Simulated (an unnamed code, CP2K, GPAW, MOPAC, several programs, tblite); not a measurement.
**Many methods on one cell: ZnCdO2 (ordering on zincblende)**

An ordered 4-atom cell of ZnCdO2 on the zincblende lattice (R3m), relaxed with r2SCAN in the unnamed code, was computed with several methods. Space group R3m (No. 160), trigonal; a = 3.363 Å, c = 17.013 Å in the conventional setting, 13.89 Å³ an atom. Zn is surrounded by 4 O at 1.93–2.03 Å; Cd is surrounded by 4 O at 2.16–2.19 Å; O is surrounded by 3 Zn at 2.03 Å and 1 Cd at 2.19 Å; O is surrounded by 1 Zn at 1.93 Å and 3 Cd at 2.16 Å. Note: simulated data, non-magnetic, for a generated structure that need not be the stable one.

```
CELL_PARAMETERS angstrom
1.68156 0.97085 5.67090
-1.68156 0.97085 5.67090
0.00000 -1.94169 5.67090
ATOMIC_POSITIONS crystal
Zn 0.99946 0.99946 0.99946
Cd 0.49678 0.49678 0.49678
O 0.36796 0.36796 0.36796
O 0.88580 0.88580 0.88580
```

Gaps and times are for a single point on this cell; volume and bulk modulus come from each method's own relaxation or energy curve at fixed shape, which is too stiff where a cell has free coordinates or axes. Times are rough, from shared hosts (Intel Xeon Platinum 8375C CPU @ 2.90GHz), and each method has its own mesh and cell size. A double dagger marks a value from a curve with shape and coordinates held. PM6 (MOPAC), PM7 (MOPAC), GFN1-xTB (tblite), GFN2-xTB (tblite) treat a cluster of cells at its zone centre, which samples few k points: where these miss a band edge, the gap comes out too large for that reason alone. Gaps from k meshes are read at a limited set of points (mesh, symmetry points, PBE's band edges), so each method's own least gap may be somewhat smaller. xTB and the PM methods were fitted mostly to molecules, and can miss a solid's gap by electronvolts. Minimal bases can be far off for gaps. d marks a direct gap, i an indirect one (no mark: not told apart), a dash a value that wasn't computed or didn't pass its checks.

```csv
method,kind,gap (eV),own volume (Å³/atom),bulk modulus (GPa),atoms computed,processor time
light PBE (260 eV and a coarse mesh),light plane-wave,0.07 d,–,–,4,1.7 s
PBE,semilocal,0.04 d,14.47,109‡,4,7.6 s
PM6 (MOPAC),semi-empirical,2.94,–,–,108,–
GFN1-xTB (tblite),tight binding,0,–,–,108,–
PM7 (MOPAC),semi-empirical,2.99,14.68‡,239‡,108,–
r2SCAN,semilocal,0.37 d,13.89,127‡,4,19 s
GFN2-xTB (tblite),tight binding,0,–,–,108,–
PBE/SZV (CP2K),small basis,0.03 d,–,–,4,–
PBE/single zeta (GPAW),small basis,0,–,–,4,–
PBE/DZVP (CP2K),small basis,0.02,–,–,4,–
```

Against r2SCAN (0.37 eV) and with closed or daggered gaps left aside, the nearest gap at the points sampled is that of light PBE (260 eV and a coarse mesh) (-0.30 eV) and the farthest that of PM7 (MOPAC) (+2.62 eV). r2SCAN is only a yardstick of convenience: semilocal gaps usually lie below measured ones, which GLLB-SC and hybrids aim to mend.

Volumes against r2SCAN's: PBE +4.2 %.

The runs are scalar-relativistic, without spin-orbit coupling.
